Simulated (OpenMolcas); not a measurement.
# Fe³⁺ among point charges: CASSCF and CASPT2 levels and susceptibility

Aim: the splitting of the states of Fe³⁺ in the field of 2 point charges, its lowest levels with spin-orbit coupling and its magnetic susceptibility.

Method: state-averaged CASSCF and CASPT2, spin-orbit coupling by RASSI with atomic mean-field integrals. Code: OpenMolcas 26.06.

## 1. What is computed

```
Species                           : Fe³⁺ (iron, Z = 26, 23 electrons)
Basis                             : ANO-RCC-VDZP [5s4p2d1f], 34 functions
Scalar Hamiltonian                : DKH2, point nucleus
Inactive shells                   : 1s 2s 2p 3s 3p
Active space                      : 5 electrons in 5 orbitals (3d)
Some configurations of this space : 3d⁵
Orbitals                          : optimised for each spin and parity, averaged over all roots
```

Outer shells as boxes (Hund's rule):

3d5
```
3d [↑ ][↑ ][↑ ][↑ ][↑ ]
```

The ion sits among 2 point charges of -3 e arranged as a linear pair (D∞h), 1.81 Å from the ion.

Each step is its own input file, run in one work folder so that later steps find the files of earlier ones. Labels, J, g values, rates, χT and fits are worked out afterwards by a script from the matrices that RASSI stores. The input lists half of the charges; inversion (Group=XYZ) makes the rest.

## 2. Basis and integrals

Contents of a.inp:

```
&GATEWAY
Coord
1

Fe 0.0 0.0 0.0
Basis=ANO-RCC-VDZP
Group=XYZ
NoMove
AngMom=0.0 0.0 0.0
AMFI
XField
1 Angstrom 0
0.000000 0.000000 1.810000 -3.000000
&SEWARD
```

What it wrote:

```text
Basis set label: FE.ANO-RCC...5S4P2D1F.

      Electronic valence basis set:
      ------------------
      Associated Effective Charge  26.000000 au
      Associated Actual Charge     26.000000 au
      Nuclear Model: Point charge

      Shell  nPrim  nBasis  Cartesian Spherical Contaminant
         s      21       5        X
         p      15       4        X
         d      10       2                 X
         f       6       1                 X
                  Relativistic Douglas-Kroll-Hess integrals:
                    - DKH order of Hamiltonian: 2
                    - DKH order of Properties : 0
                  Atomic mean-field integrals
```

## 3. Reference wave functions, sextets of even parity, 1 root

Contents of a.inp:

```
&RASSCF
FileOrb=start.orb
Symmetry=1
Spin=6
nActEl=5 0 0
Inactive=3 6
Ras2=5 0
CIRoot=1 1 1
SDav=1
CIMx=300
Iter=120 100
PrWF=0.3
OrbListing=Nothing
MaxOrb=0
>>> COPY $Project.JobIph JOB001
```

start.orb holds the contracted functions of the basis, ordered by shell, or the orbitals of the step before.

What it wrote (excerpt; [...] marks lines left out):

```text
[...]
      Number of active orbitals                  5
[...]
      Spin quantum number                      2.5
[...]
      Active orbitals                            5   0
[...]
      Number of CSFs                             1
      Number of root(s) required                 1
[...]
      Convergence after  9 iterations
[...]
      Natural orbitals and occupation numbers for root  1
      sym 1:   1.000000   1.000000   1.000000   1.000000   1.000000
::    RASSCF root number  1 Total energy:  -1274.76885475
```

## 4. CASSCF: quartets of even parity, 24 roots

Contents of a.inp:

```
&RASSCF
FileOrb=start.orb
Symmetry=1
Spin=4
nActEl=5 0 0
Inactive=3 6
Ras2=5 0
CIRoot=24 24 1
SDav=24
CIMx=300
Iter=120 100
PrWF=0.3
OrbListing=Nothing
MaxOrb=0
>>> COPY $Project.JobIph JOB002
```

What it wrote (excerpt; [...] marks lines left out):

```text
[...]
      Number of active orbitals                  5
[...]
      Spin quantum number                      1.5
[...]
      Active orbitals                            5   0
[...]
      Number of CSFs                            24
      Number of root(s) required                24
[...]
      Convergence after  8 iterations
[...]
      Natural orbitals and occupation numbers for root  1
      sym 1:   1.824411   1.000000   0.175589   1.000000   1.000000
      Natural orbitals and occupation numbers for root  2
      sym 1:   1.000000   1.000000   0.175589   1.000000   1.824411
      Natural orbitals and occupation numbers for root  3
      sym 1:   1.383907   0.616093   1.000000   0.616093   1.383907
::    RASSCF root number  1 Total energy:  -1274.64220351
::    RASSCF root number  2 Total energy:  -1274.64220351
::    RASSCF root number  3 Total energy:  -1274.63269244
[...]
::    RASSCF root number 21 Total energy:  -1274.45671869
::    RASSCF root number 22 Total energy:  -1274.45671869
::    RASSCF root number 23 Total energy:  -1274.43043210
::    RASSCF root number 24 Total energy:  -1274.43043210
```

## 5. CASSCF: doublets of even parity, 75 roots

Contents of a.inp:

```
&RASSCF
FileOrb=start.orb
Symmetry=1
Spin=2
nActEl=5 0 0
Inactive=3 6
Ras2=5 0
CIRoot=75 75 1
SDav=75
CIMx=300
Iter=120 100
PrWF=0.3
OrbListing=Nothing
MaxOrb=0
>>> COPY $Project.JobIph JOB003
```

What it wrote (excerpt; [...] marks lines left out):

```text
[...]
      Number of active orbitals                  5
[...]
      Spin quantum number                      0.5
[...]
      Active orbitals                            5   0
[...]
      Number of CSFs                            75
      Number of root(s) required                75
[...]
      Convergence after  7 iterations
[...]
      Natural orbitals and occupation numbers for root  1
      sym 1:   1.341518   1.000000   0.316965   1.000000   1.341518
      Natural orbitals and occupation numbers for root  2
      sym 1:   1.341518   1.000000   0.316965   1.000000   1.341518
      Natural orbitals and occupation numbers for root  3
      sym 1:   1.416628   0.658833   0.849080   0.658833   1.416628
::    RASSCF root number  1 Total energy:  -1274.55802423
::    RASSCF root number  2 Total energy:  -1274.55802423
::    RASSCF root number  3 Total energy:  -1274.55558016
[...]
::    RASSCF root number 27 Total energy:  -1274.51284806
::    RASSCF root number 28 Total energy:  -1274.51122273
::    RASSCF root number 29 Total energy:  -1274.51122273
::    RASSCF root number 30 Total energy:  -1274.49882899
```

## 6. RASSI: spin-orbit coupling between the states

Contents of a.inp:

```
&RASSI
NrOfJobIphs=3 1 24 75
1
1 2 3 4 5 6 7 8 9 10 11 12 13 14 15 16 17 18 19 20 21 22 23 24
1 2 3 4 5 6 7 8 9 10 11 12 13 14 15 16 17 18 19 20 21 22 23 24 25 26 27
28 29 30 31 32 33 34 35 36 37 38 39 40 41 42 43 44 45 46 47 48 49 50 51
52 53 54 55 56 57 58 59 60 61 62 63 64 65 66 67 68 69 70 71 72 73 74 75
IphNames
JOB001
JOB002
JOB003
EJob
SpinOrbit
DIPRint=1.0
SOCoupling=1000.0
Subsets=2
Property=9
'ANGMOM' 1 'ANGMOM' 2 'ANGMOM' 3 'MLTPL  1' 1 'MLTPL  1' 2 'MLTPL  1' 3
'AMFI' 1 'AMFI' 2 'AMFI' 3
SOProperty=3
'ANGMOM' 1 'ANGMOM' 2 'ANGMOM' 3
```

What it wrote:

```text
SPIN-FREE ENERGIES:
  (Shifted by EMIN (a.u.) =      -1274.7688547451)

 SF State       Relative EMIN(au)   Rel lowest level(eV)    D:o, cm**(-1)      L_eff

     1             0.0000000000        0.0000000000              0.0000         0.0
     2             0.1266512386        3.4463557722          27796.7339         3.4
     3             0.1266512386        3.4463557722          27796.7339         3.4
     4             0.1361623008        3.7051649583          29884.1708         3.8
     5             0.1361623008        3.7051649583          29884.1708         3.8
     6             0.1451031089        3.9484567418          31846.4513         2.1
     7             0.1451031089        3.9484567418          31846.4513         2.1
     8             0.1610200581        4.3815789949          35339.8179         3.6
     9             0.1610200581        4.3815789949          35339.8179         3.6
    10             0.1638509048        4.4586102563          35961.1169         4.0
    11             0.1638509048        4.4586102563          35961.1169         4.0
    12             0.1694201422        4.6101569281          37183.4233         3.9
    13             0.1903283524        5.1790983116          41772.2450         1.0
    14             0.1930808991        5.2539989221          42376.3592         2.9
    15             0.1930808991        5.2539989221          42376.3592         2.9
    16             0.2027855750        5.5180766063          44506.2893         2.0
    26             0.2108305135        5.7369905366          46271.9492         5.3
    27             0.2108305135        5.7369905366          46271.9492         5.3
    28             0.2132745836        5.8034970696          46808.3606         5.6
    29             0.2132987705        5.8041552312          46813.6690         5.4
    30             0.2132987705        5.8041552312          46813.6690         5.4
    31             0.2179824923        5.9316057926          47841.6271         5.5
    32             0.2179824923        5.9316057926          47841.6271         5.5
    33             0.2204402584        5.9984850168          48381.0445         5.8
    34             0.2204402584        5.9984850168          48381.0445         5.8
    35             0.2274282514        6.1886379910          49914.7316         5.8
    36             0.2274282514        6.1886379910          49914.7316         5.8
    37             0.2290319610        6.2322771539          50266.7052         3.8
    38             0.2290319610        6.2322771539          50266.7052         3.8
    39             0.2320866902        6.3154005682          50937.1408         4.0
    40             0.2320866902        6.3154005682          50937.1408         4.0
    41             0.2324406416        6.3250320781          51014.8241         3.6
    42             0.2356378448        6.4120324102          51716.5291         3.5
    43             0.2356378448        6.4120324102          51716.5291         3.5
    17             0.2363437592        6.4312413197          51871.4594         1.9
    18             0.2363437592        6.4312413197          51871.4594         1.9
    44             0.2384829678        6.4894521511          52340.9615         6.0
    45             0.2384829678        6.4894521511          52340.9615         6.0
    46             0.2403263070        6.5396119657          52745.5276         2.7
    47             0.2508401116        6.8257071637          55053.0410         3.0
Eigenvalues of complex Hamiltonian:
   -----------------------------------
  (Shifted by EMIN (a.u.) =      -1274.7688547451)

 SO State       Relative EMIN(au)   Rel lowest level(eV)    D:o, cm**(-1)     J-value

     1            -0.0001392933        0.0000000000              0.0000         1.2
     2            -0.0001392933        0.0000000000              0.0000         1.2
     3            -0.0001326896        0.0001796965              1.4493         2.1
     4            -0.0001326896        0.0001796965              1.4493         2.1
     5            -0.0001293995        0.0002692233              2.1714         2.5
     6            -0.0001293995        0.0002692233              2.1714         2.5
     7             0.1246969198        3.3969664119          27398.3818         2.9
     8             0.1246969198        3.3969664119          27398.3818         2.9
     9             0.1256560534        3.4230657664          27608.8873         3.1
    10             0.1256560534        3.4230657664          27608.8873         3.1
    11             0.1268150018        3.4546023599          27863.2471         3.1
    12             0.1268150018        3.4546023599          27863.2471         3.1
    13             0.1281436423        3.4907565097          28154.8500         3.0
    14             0.1281436423        3.4907565097          28154.8500         3.0
    15             0.1352678417        3.6846158505          29718.4310         2.8
    16             0.1352678417        3.6846158505          29718.4310         2.8
    17             0.1358503875        3.7004677305          29846.2851         3.2
    18             0.1358503875        3.7004677305          29846.2851         3.2
    19             0.1363837216        3.7149804896          29963.3384         3.3
    20             0.1363837216        3.7149804896          29963.3384         3.3
    21             0.1368770883        3.7284056813          30071.6198         3.0
    22             0.1368770883        3.7284056813          30071.6198         3.0
    23             0.1421861137        3.8728716212          31236.8162         2.3
    24             0.1421861137        3.8728716212          31236.8162         2.3
    25             0.1441771247        3.9270497919          31673.7926         2.6
    26             0.1441771247        3.9270497919          31673.7926         2.6
    27             0.1460466079        3.9779210218          32084.0968         2.6
    28             0.1460466079        3.9779210218          32084.0968         2.6
    29             0.1478385797        4.0266830569          32477.3891         2.2
    30             0.1478385797        4.0266830569          32477.3891         2.2
    31             0.1601943807        4.3629015310          35189.1740         3.6
    32             0.1601943807        4.3629015310          35189.1740         3.6
    33             0.1605666431        4.3730313078          35270.8762         3.9
    34             0.1605666431        4.3730313078          35270.8762         3.9
    35             0.1610363700        4.3858132284          35373.9693         3.9
    36             0.1610363700        4.3858132284          35373.9693         3.9
    37             0.1615963374        4.4010507156          35496.8679         3.7
    38             0.1615963374        4.4010507156          35496.8679         3.7
    39             0.1636385584        4.4566223797          35945.0836         2.0
    40             0.1636385584        4.4566223797          35945.0836         2.0
    41             0.1637254915        4.4589879524          35964.1632         1.9
Weights of the five most important spin-orbit-free states for each spin-orbit state.

 SO State  Total energy (au)           Spin-free states, spin, and weights
 -------------------------------------------------------------------------------------------------------
    1        -0.000139       1 2.5  0.9992    7 1.5  0.0002    6 1.5  0.0002   18 1.5  0.0001   17 1.5  0.0001
    2        -0.000139       1 2.5  0.9992    7 1.5  0.0002    6 1.5  0.0002   18 1.5  0.0001   17 1.5  0.0001
    3        -0.000133       1 2.5  0.9993   13 1.5  0.0003    6 1.5  0.0001    7 1.5  0.0001   18 1.5  0.0001
    4        -0.000133       1 2.5  0.9993   13 1.5  0.0003    6 1.5  0.0001    7 1.5  0.0001   17 1.5  0.0001
    5        -0.000129       1 2.5  0.9993   13 1.5  0.0004    7 1.5  0.0001    6 1.5  0.0001   18 1.5  0.0000
    6        -0.000129       1 2.5  0.9993   13 1.5  0.0004    7 1.5  0.0001    6 1.5  0.0001   17 1.5  0.0000
    7         0.124697       2 1.5  0.4949    3 1.5  0.4949    5 1.5  0.0047    4 1.5  0.0047   52 0.5  0.0002
    8         0.124697       2 1.5  0.4949    3 1.5  0.4949    5 1.5  0.0047    4 1.5  0.0047   52 0.5  0.0002
    9         0.125656       3 1.5  0.4880    2 1.5  0.4880    4 1.5  0.0069    5 1.5  0.0069    6 1.5  0.0043
   10         0.125656       3 1.5  0.4880    2 1.5  0.4880    4 1.5  0.0069    5 1.5  0.0069    7 1.5  0.0043
   11         0.126815       2 1.5  0.4885    3 1.5  0.4885    4 1.5  0.0058    5 1.5  0.0058    7 1.5  0.0049
   12         0.126815       2 1.5  0.4885    3 1.5  0.4885    4 1.5  0.0058    5 1.5  0.0058    7 1.5  0.0049
```

These steps took 57 s in all on 1 thread, shared host.

Spin-free states, with their symmetry labels:

| state | degeneracy | E (cm-1) | free-ion L (%) |
| --- | --- | --- | --- |
| 6Sigma | 1 | 0 | S (100) |
| 4Delta | 2 | 27797 | G (56) |
| 4Phi | 2 | 29884 | G (82) |
| 4Pi | 2 | 31846 | D (44) |
| 4Pi | 2 | 35340 | G (81) |
| 4Gamma | 2 | 35961 | G (100) |
| 4Sigma | 1 | 37183 | G (99) |
| 4Sigma | 1 | 41772 | P (100) |
| 4Delta | 2 | 42376 | D (60) |
| 4Sigma | 1 | 44506 | D (99) |
| 2Gamma | 2 | 46272 | I (52) |
| 2Sigma | 1 | 46808 | I (80) |
| 2Pi | 2 | 46814 | I (72) |
| 2Phi | 2 | 47842 | I (68) |
| 2Delta | 2 | 48381 | I (89) |
| 2H | 2 | 49915 | I (87) |
| 2Delta | 2 | 50267 | H (31) |
| 2Pi | 2 | 50937 | F (42) |
| 2Sigma | 1 | 51015 | F (71) |
| 2Phi | 2 | 51717 | F (82) |
| 4Pi | 2 | 51871 | P (49) |
| 2I | 2 | 52341 | I (100) |
| 2Sigma | 1 | 52746 | D (56) |
| 2Delta | 2 | 55053 | D (42) |

With spin-orbit coupling:

```json
{"E (cm-1)": "0.0", "Degeneracy": "2", "2S+1": "6", "g": "0.00 0.00 10.01"}
{"E (cm-1)": "1.4", "Degeneracy": "2", "2S+1": "6", "g": "0.00 0.00 6.01"}
{"E (cm-1)": "2.2", "Degeneracy": "2", "2S+1": "6", "g": "2.00 6.01 6.01"}
{"E (cm-1)": "27398", "Degeneracy": "2", "2S+1": "4", "g": "0.00 0.00 9.99"}
{"E (cm-1)": "27609", "Degeneracy": "2", "2S+1": "4", "g": "0.00 0.00 5.99"}
{"E (cm-1)": "27863", "Degeneracy": "2", "2S+1": "4", "g": "0.00 0.00 2.00"}
{"E (cm-1)": "28155", "Degeneracy": "2", "2S+1": "4", "g": "0.00 0.00 1.99"}
{"E (cm-1)": "29718", "Degeneracy": "2", "2S+1": "4", "g": "0.00 0.00 12.00"}
{"E (cm-1)": "29846", "Degeneracy": "2", "2S+1": "4", "g": "0.00 0.00 8.02"}
{"E (cm-1)": "29963", "Degeneracy": "2", "2S+1": "4", "g": "0.00 0.00 4.03"}
{"E (cm-1)": "30072", "Degeneracy": "2", "2S+1": "4", "g": "0.00 0.00 0.02"}
{"E (cm-1)": "31237", "Degeneracy": "2", "2S+1": "4", "g": "0.00 0.00 7.99"}
{"E (cm-1)": "31674", "Degeneracy": "2", "2S+1": "4", "g": "0.00 0.00 3.98"}
{"E (cm-1)": "32084", "Degeneracy": "2", "2S+1": "4", "g": "0.01 0.13 0.13"}
{"E (cm-1)": "32477", "Degeneracy": "2", "2S+1": "4", "g": "0.22 0.22 4.00"}
{"E (cm-1)": "35189", "Degeneracy": "2", "2S+1": "4", "g": "0.00 0.00 8.00"}
{"E (cm-1)": "35271", "Degeneracy": "2", "2S+1": "4", "g": "0.00 0.00 4.00"}
{"E (cm-1)": "35374", "Degeneracy": "2", "2S+1": "4", "g": "0.02 0.73 0.73"}
{"E (cm-1)": "35497", "Degeneracy": "2", "2S+1": "4", "g": "0.51 0.51 3.98"}
{"E (cm-1)": "35945", "Degeneracy": "2", "2S+1": "4", "g": "0.00 0.00 2.00"}
{"E (cm-1)": "35964", "Degeneracy": "2", "2S+1": "4", "g": "0.00 0.00 14.00"}
{"E (cm-1)": "35972", "Degeneracy": "2", "2S+1": "4", "g": "0.00 0.00 6.00"}
{"E (cm-1)": "35978", "Degeneracy": "2", "2S+1": "4", "g": "0.00 0.00 10.00"}
{"E (cm-1)": "37180", "Degeneracy": "2", "2S+1": "4", "g": "2.00 3.75 3.75"}
```

The table of states holds 24 of 58 computed; the rest, higher up, is left out. Principal g values are given for doublets only; a zero marks a field direction without first-order Zeeman splitting.

Powder χT (cm³ K/mol): 4.28 at 2 K, 4.37 at 5 K, 4.38 at 10 K, 4.38 at 20 K, 4.39 at 50 K, 4.39 at 100 K, 4.39 at 150 K, 4.39 at 200 K, 4.39 at 250 K, 4.39 at 300 K.

Orbitals of the lowest block (energies include the constant potential of the surroundings):

| shell | space | energy (hartree) | mean occupation | ⟨r²⟩ (bohr²) |
| --- | --- | --- | --- | --- |
| 1s | inactive | -263.2996 | 2.000 | 0.00455 |
| 2s | inactive | -32.0864 | 2.000 | 0.0831 |
| 2p | inactive | -27.1547 | 6.000 | 0.0677 |
| 3s | inactive | -3.8746 | 2.000 | 0.753 |
| 3p | inactive | -2.3736 | 6.000 | 0.847 |
| 3d | RAS2 |  | 5.000 | 1.25 |

(Continued in part 2 of 2.)
